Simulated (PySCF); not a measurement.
**One shape, several levels: SnH3Cl (SnClH3)**

We compute a comparison of 6 runs (M06-2X/STO-6G, wB97X-V/STO-6G, MP2/STO-6G, CCSDT(Q)/STO-6G, CCSDT/STO-6G, FCI/STO-6G) of SnH3Cl (SnClH3). The job is set up through a Python script.

The calculation is run with PySCF 2.14.0.

10 further runs of the same task are left out: 2 that didn't finish, 8 set aside as unsound or not needed.

## Step 1: The system as given

The species is SnH3Cl (5 atoms), meant as a singlet with charge 0. SMILES: `[H][Sn]([H])([H])[Cl]`. The Sn1–H3 distance was set to 4.686 Å, away from the relaxed value. At this shape a bond of the SMILES string is far longer than usual.

Bond lengths: Sn1–Cl2 2.281 Å, Sn1–H4 1.674 Å, Sn1–H5 1.674 Å. Angles: Cl2–Sn1–H4 108.1°, Cl2–Sn1–H5 108.2°, H4–Sn1–H5 110.7°.

## Step 2: The energy at M06-2X/STO-6G (run 1)

Input file run.py:

```python
from pyscf import gto, dft

mol = gto.Mole()
mol.atom = '''
Sn    -2.856022    -0.017274     0.815984
Cl    -2.844442    -0.037424     3.096564
H      1.586650     0.010950    -0.675080
H     -3.659032     1.362326     0.311474
H     -3.651202    -1.391144     0.285234
'''
mol.max_memory = 1860
mol.basis = 'sto-6g'
mol.verbose = 3
mol.build()

myscf = dft.RKS(mol)
myscf.xc = 'm06-2x'
myscf.grids.level = 5
myscf.conv_tol = 1e-10
myscf.kernel()
if not myscf.converged:
    myscf = myscf.newton().run(myscf.mo_coeff, myscf.mo_occ)

e_tot = myscf.e_tot
print(f'total energy: {e_tot:.8f} hartree')
```

Run with:

```
$ OMP_NUM_THREADS=1 python run.py
```

The log of the run:

```text
converged SCF energy = -6456.86815124449
total energy: -6456.86815124 hartree
```

It took 30 s on 1 thread of Arm Neoverse V1, shared host; peak memory 0.29 GiB.

## Step 3: The energy at wB97X-V/STO-6G (run 2)

Input file job.py:

```python
from pyscf import gto, dft

system = gto.M(
    atom='''
Sn    -5.397099    -0.032643     1.541986
Cl    -5.375216    -0.070721     5.851658
H      2.998334     0.020693    -1.275716
H     -6.914568     2.574423     0.588601
H     -6.899772    -2.628881     0.539014
''',
    basis='sto-6g',
    verbose=3,
    unit='bohr',
    max_memory=1860,
)

mf = dft.RKS(system)
mf.xc = 'wb97x-v'
mf.grids.level = 5
mf.conv_tol = 1e-10
mf.nlcgrids.level = 1
mf.kernel()
if not mf.converged:
    mf = mf.newton().run(mf.mo_coeff, mf.mo_occ)

etot = mf.e_tot
print(f'total energy: {etot:.8f} hartree')
```

Run with:

```
$ OMP_NUM_THREADS=1 python job.py
```

The log of the run:

```text
converged SCF energy = -6456.33616889785
total energy: -6456.33616890 hartree
```

It took 83 s on 1 thread of Arm Neoverse V1, shared host; peak memory 0.29 GiB.

Runs 3 to 5 aren't shown in full; the table further down has their settings and results.

## Step 4: A single-point energy at FCI/STO-6G (run 6)

Input file run.py:

```python
from pyscf import gto, mcscf

molecule = gto.M(
    atom=[
    ('Sn', (-2.856022, -0.017274, 0.815984)),
    ('Cl', (-2.844442, -0.037424, 3.096564)),
    ('H', (1.586650, 0.010950, -0.675080)),
    ('H', (-3.659032, 1.362326, 0.311474)),
    ('H', (-3.651202, -1.391144, 0.285234)),
],
    max_memory=1860,
    basis='sto-6g',
    verbose=3,
    charge=0,
    spin=0,
)

calc0 = molecule.RHF()
calc0.conv_tol = 1e-10
calc0.kernel()
if not calc0.converged:
    calc0 = calc0.newton().run(calc0.mo_coeff, calc0.mo_occ)

cas = mcscf.CASCI(calc0, calc0.mo_coeff.shape[-1] - 23, (molecule.nelec[0] - 23, molecule.nelec[1] - 23))  # full CI above the frozen core
cas.fix_spin_(ss=0.0)
cas.kernel()
etot = cas.e_tot
print('Final energy', etot)
```

Run with:

```
$ OMP_NUM_THREADS=1 python run.py
```

The log of the run:

```text
converged SCF energy = -6453.78426671359
CASCI E = -6454.04856910183  E(CI) = -121.714699903555  S^2 = 0.0000000
Final energy -6454.048569101828
```

Run time: 3.2 min. Hardware: 1 thread of Arm Neoverse V1, shared host; peak memory 0.85 GiB.

## Step 5: Overview of the runs

```csv
run,level,nlc grid,integration grid,energy (Eh),dipole moment (D) of the reference,HOMO energy (eV),LUMO energy (eV),wall time
1,M06-2X/STO-6G,–,5,-6456.868151,2.52,-3.48,-1.48,30 s
2,wB97X-V/STO-6G,1,5,-6456.336169,2.62,-4.23,-0.65,83 s
3,MP2/STO-6G,–,–,-6454.005674,2.90,-3.42,0.22,3 s
4,CCSDT(Q)/STO-6G,–,–,-6454.048509,2.90,-3.42,0.22,8.7 s
5,CCSDT/STO-6G,–,–,-6454.048490,2.90,-3.42,0.22,4.8 s
6,FCI/STO-6G,–,–,-6454.048569,2.90,-3.42,0.22,3.2 min
```

## Step 6: Results

| quantity | value |
| --- | --- |
| run 6: total energy | -6454.04857 Eh |
| run 6: dipole moment (Hartree–Fock density) | 2.90 D |
| run 6: HOMO energy (Hartree–Fock orbitals) | -3.42 eV |
| run 6: LUMO energy (Hartree–Fock orbitals) | 0.22 eV |
| run 6: HOMO–LUMO gap (Hartree–Fock orbitals) | 3.65 eV |
| run 6: correlation energy (23 core orbitals frozen) | -264.3 mEh |

Against full CI in this basis: MP2 +42.9 mEh; CCSDT(Q) +0.1 mEh; CCSDT +0.1 mEh. Totals of different functionals can't be ranked against each other. In runs 1, 2, 3, 4, 5, 6 the basis is minimal, so the values are rough. In runs 1, 2, 3 a closed-shell determinant meets a far-stretched bond, which it describes badly. In runs 1, 2, 3, 4, 5, 6 relativity is left out where basis or elements ask for it. All runs together took 5.4 min, the longest 3.2 min.
